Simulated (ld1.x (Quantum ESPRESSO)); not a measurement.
# Potentials for W that differ in a few settings

One potential is built and tested. Then a few of its settings are changed, to learn what that costs or gains.

The numbers are computed with ld1.x (Quantum ESPRESSO) 7.5 (PBE, scalar-relativistic, spin-unpolarised reference atom).

1 further run of the same task is left out (it didn't finish).

## (1) Settings

Typed settings, in words:

* element: tungsten (W, Z = 74)
* type: ultrasoft
* frozen core: [Kr] 4d10 4f14
* valence charge: 14
* reference configuration: 5s2 5p6 5d4 6s1.5 6p0 (charge +0.5)
* partial waves: 5s (bound): rcut 1.65, rcutus 1.90 bohr; 6s (bound): rcut 1.65, rcutus 1.90 bohr; 5p (bound): rcut 1.65, rcutus 1.95 bohr; 6p (bound, empty): rcut 1.65, rcutus 1.95 bohr; 5d (bound): rcut 2.15, rcutus 2.60 bohr; 5d channel at 2.7 Ry: rcut 2.15, rcutus 2.60 bohr
* local potential: all-electron potential smoothed inside 1.50 bohr (lloc = -1)
* core correction: Bessel-smoothed model core inside 1.00 bohr
* augmentation charge: PSQ, inside the norm-conserving radii

An earlier all-electron run gives the scale for the radii.

All-electron outer shells of the reference configuration (PBE, scalar-relativistic, ld1.x):

| shell | level (eV) | outermost node (bohr) | outermost maximum (bohr) |
| --- | --- | --- | --- |
| 4d | -242.02 | 0.22 | 0.45 |
| 5s | -82.67 | 0.53 | 0.96 |
| 5p | -46.81 | 0.57 | 1.09 |
| 4f | -36.79 | – | 0.43 |
| 6s | -8.86 | 1.28 | 2.61 |
| 5d | -7.98 | 0.63 | 1.49 |
| 6p | -3.97 | 1.53 | 3.52 |

## (2) The first potential

The input, W.in:

```
 &input
   title='W', zed=74., rel=1, dft='PBE', iswitch=3,
   config='[Xe] 4f14 5d4 6s1.5 6p0',
   nld=3, rlderiv=2.85, eminld=-8.0, emaxld=5.0, deld=0.04
 /
 &inputp
   pseudotype=3, tm=.true., lloc=-1, rcloc=1.50,
   nlcc=.true., new_core_ps=.true., rcore=1.00,
   which_augfun='PSQ', rmatch_augfun_nc=.true.,
   file_pseudopw='W.UPF', file_wfcaegen='ae.wfc', file_wfcncgen='nc.wfc', file_beta='beta', file_chi='chi', file_wfcusgen='us.wfc'
 /
6
5S  1  0   2.00   0.00  1.65  1.90  0.0
6S  2  0   1.50   0.00  1.65  1.90  0.0
5P  2  1   6.00   0.00  1.65  1.95  0.0
6P  3  1   0.00   0.00  1.65  1.95  0.0
5D  3  2   4.00   0.00  2.15  2.60  0.0
5D  3  2   0.00   2.70  2.15  2.60  0.0
 &test
   configts(1)='5s2 5p6 5d4 6s1.5 6p0'
 /
```

On the command line:

```console
$ ld1.x < W.in > W.out
```

What the program wrote to W.out (without the banner and most projector matrices):

```text
     Program LD1 v.7.5
     --------------------------- All-electron run ----------------------------

     W
     scalar relativistic calculation

     atomic number is 74.00
     dft =PBE   lsd =0 sic =0 latt =0  beta=0.20 tr2=1.0E-14
     Exchange-correlation= PBE
                           (   1   4   3   4   0   0   0)
     mesh =1273 r(mesh) =  99.08072 a.u. xmin = -7.00 dx = 0.01250
     1 Ry =  13.60569312 eV, c = 137.03599908

     n l     nl                  e(Ry)          e(Ha)          e(eV)
     1 0     1S 1( 2.00)     -5108.2978     -2554.1489    -69501.9321
     2 0     2S 1( 2.00)      -881.8885      -440.9443    -11998.7045
     2 1     2P 1( 6.00)      -771.2010      -385.6005    -10492.7244
     3 0     3S 1( 2.00)      -203.3082      -101.6541     -2766.1491
     3 1     3P 1( 6.00)      -170.5353       -85.2677     -2320.2511
     4 0     4S 1( 2.00)       -42.1519       -21.0759      -573.5056
     4 1     4P 1( 6.00)       -31.4040       -15.7020      -427.2731
     3 2     3D 1(10.00)      -132.8684       -66.4342     -1807.7670
     5 0     5S 1( 2.00)        -6.0758        -3.0379       -82.6652
     5 1     5P 1( 6.00)        -3.4404        -1.7202       -46.8093
     4 2     4D 1(10.00)       -17.7880        -8.8940      -242.0180
     4 3     4F 1(14.00)        -2.7043        -1.3522       -36.7944
     5 2     5D 1( 4.00)        -0.5862        -0.2931        -7.9757
     6 0     6S 1( 1.50)        -0.6509        -0.3255        -8.8561
     6 1     6P 1( 0.00)        -0.2918        -0.1459        -3.9706

     final scf error:  4.1E-15 reached in  29 iterations

     Etot =  -32284.769172 Ry,  -16142.384586 Ha, -439256.661901 eV

     Ekin =   35580.296215 Ry,   17790.148107 Ha,  484094.591524 eV
     Encl =  -79812.917163 Ry,  -39906.458582 Ha,-1085910.058172 eV
     Eh   =   12593.049079 Ry,    6296.524540 Ha,  171337.161255 eV
     Exc  =    -645.197303 Ry,    -322.598651 Ha,   -8778.356508 eV

     normalization and overlap integrals

     s(1S/1S) =  1.000000  <r> =   0.0183  <r2> =    0.0005  r(max) =   0.0115
     s(2S/2S) =  1.000000  <r> =   0.0776  <r2> =    0.0071  r(max) =   0.0653
     s(2P/2P) =  1.000000  <r> =   0.0694  <r2> =    0.0059  r(max) =   0.0541
     s(3S/3S) =  1.000000  <r> =   0.2010  <r2> =    0.0462  r(max) =   0.1842
     s(3P/3P) =  1.000000  <r> =   0.2013  <r2> =    0.0470  r(max) =   0.1842
     s(4S/4S) =  1.000000  <r> =   0.4495  <r2> =    0.2281  r(max) =   0.4204
     s(4P/4P) =  1.000000  <r> =   0.4780  <r2> =    0.2599  r(max) =   0.4419
     s(3D/3D) =  1.000000  <r> =   0.1824  <r2> =    0.0390  r(max) =   0.1490
     s(5S/5S) =  1.000000  <r> =   1.0672  <r2> =    1.2800  r(max) =   0.9593
     s(5P/5P) =  1.000000  <r> =   1.2495  <r2> =    1.7715  r(max) =   1.0870
     s(4D/4D) =  1.000000  <r> =   0.5113  <r2> =    0.3030  r(max) =   0.4531
     s(4F/4F) =  1.000000  <r> =   0.6078  <r2> =    0.4645  r(max) =   0.4310
     s(5D/5D) =  1.000000  <r> =   2.0167  <r2> =    4.9173  r(max) =   1.4858
     s(6S/6S) =  1.000000  <r> =   3.0603  <r2> =   10.6273  r(max) =   2.6076
     s(6P/6P) =  1.000000  <r> =   4.2565  <r2> =   20.7820  r(max) =   3.5199

     ------------------------ End of All-electron run ------------------------

     --------------------- Generating US pseudopotential ---------------------

      Generating local potential from pseudized AE potential:
      Matching radius rcloc =   1.5000

      Local pseudo, rcloc= 1.486 Estimated cut-off energy=    11.27 Ry

      Computing core charge for nlcc:

       r > 1.01 : true rho core
      Core charge pseudized with two Bessel functions
      Integrated core pseudo-charge :  17.94
      Wfc-us  5S rcutus= 1.908  Estimated cut-off energy=    15.63 Ry
      Wfc-us  6S rcutus= 1.908  Estimated cut-off energy=    31.83 Ry
      Wfc-us  5P rcutus= 1.956  Estimated cut-off energy=    22.34 Ry
      Wfc-us  6P rcutus= 1.956  Estimated cut-off energy=    41.21 Ry
      Wfc-us  5D rcutus= 2.575  Estimated cut-off energy=    17.59 Ry
      Wfc-us  5D rcutus= 2.575  Estimated cut-off energy=    16.35 Ry

     Q pseudized with Bessel functions
     Expected ecutrho=     160.2505 due to l1=  1   l2=  2

     ------------------- End of pseudopotential generation -------------------

     [... the all-electron block is printed once more ...]


     Computing logarithmic derivative in   2.86396
     Computing logarithmic derivative in   2.86396
     Computing the partial wave expansion
     R is outside the sphere for l=    0 j= 0.00
     R is outside the sphere for l=    0 j= 0.00
     R is outside the sphere for l=    1 j= 0.00
     R is outside the sphere for l=    1 j= 0.00
     R is outside the sphere for l=    2 j= 0.00
     R is outside the sphere for l=    2 j= 0.00

     ---------------------- Testing the pseudopotential ----------------------

     W
     scalar relativistic calculation

     atomic number is 74.00   valence charge is 14.00
     dft =PBE   lsd =0 sic =0 latt =0  beta=0.20 tr2=1.0E-14
     mesh =1273 r(mesh) =  99.08072 xmin = -7.00 dx = 0.01250

     n l     nl             e AE (Ry)        e PS (Ry)    De AE-PS (Ry)
     1 0     5S   1( 2.00)       -6.07578       -6.07575       -0.00003
     2 1     5P   1( 6.00)       -3.44042       -3.44039       -0.00003
     3 2     5D   1( 4.00)       -0.58620       -0.58618       -0.00002
     2 0     6S   1( 1.50)       -0.65091       -0.65091       -0.00001
     3 1     6P   1( 0.00)       -0.29183       -0.29183       -0.00001

     eps = 4.2E-16  iter =  6

     Etot =  -32284.769172 Ry,  -16142.384586 Ha, -439256.661901 eV
     Etotps =  -191.842398 Ry,     -95.921199 Ha,   -2610.148788 eV

     Ekin =      37.822566 Ry,      18.911283 Ha,     514.602220 eV
     Encl =    -296.010857 Ry,    -148.005429 Ha,   -4027.432884 eV
     Ehrt =     107.548736 Ry,      53.774368 Ha,    1463.275100 eV
     Ecxc =     -73.297165 Ry,     -36.648583 Ha,    -997.258740 eV
     (Ecc =     -50.790530 Ry,     -25.395265 Ha,    -691.040369 eV)
     Epseu=      32.094323 Ry,      16.047162 Ha,     436.665515 eV

     ---------------------- End of pseudopotential test ----------------------
```

Wall time 3.8 s (1 thread, shared host). This counts the later configuration tests of the new file too.

Partial waves on a coarse radial grid (AE all-electron, PS pseudo):

```
r (bohr)    6s AE    6s PS
   0.130   0.1221   0.2782
   0.260  -0.0867   0.5194
   0.390  -0.1810   0.6936
   0.520   0.0048   0.7821
   0.650   0.2039   0.7806
   0.780   0.3033   0.6988
   0.910   0.2998   0.5568
   1.040   0.2242   0.3798
   1.170   0.1088   0.1929
   1.300  -0.0213   0.0162
   1.430  -0.1500  -0.1383
   1.560  -0.2676  -0.2665
   1.690  -0.3695  -0.3703
   1.820  -0.4542  -0.4544
   1.950  -0.5218  -0.5218
   2.080  -0.5734  -0.5734
   2.210  -0.6107  -0.6107
   2.340  -0.6354  -0.6354
   2.470  -0.6493  -0.6493
   2.600  -0.6541  -0.6541
   2.730  -0.6512  -0.6512
   2.860  -0.6421  -0.6421
   2.990  -0.6279  -0.6279
   3.120  -0.6096  -0.6096
   3.250  -0.5883  -0.5883
   3.380  -0.5647  -0.5647
```

(Part 1 of 2 ends here.)
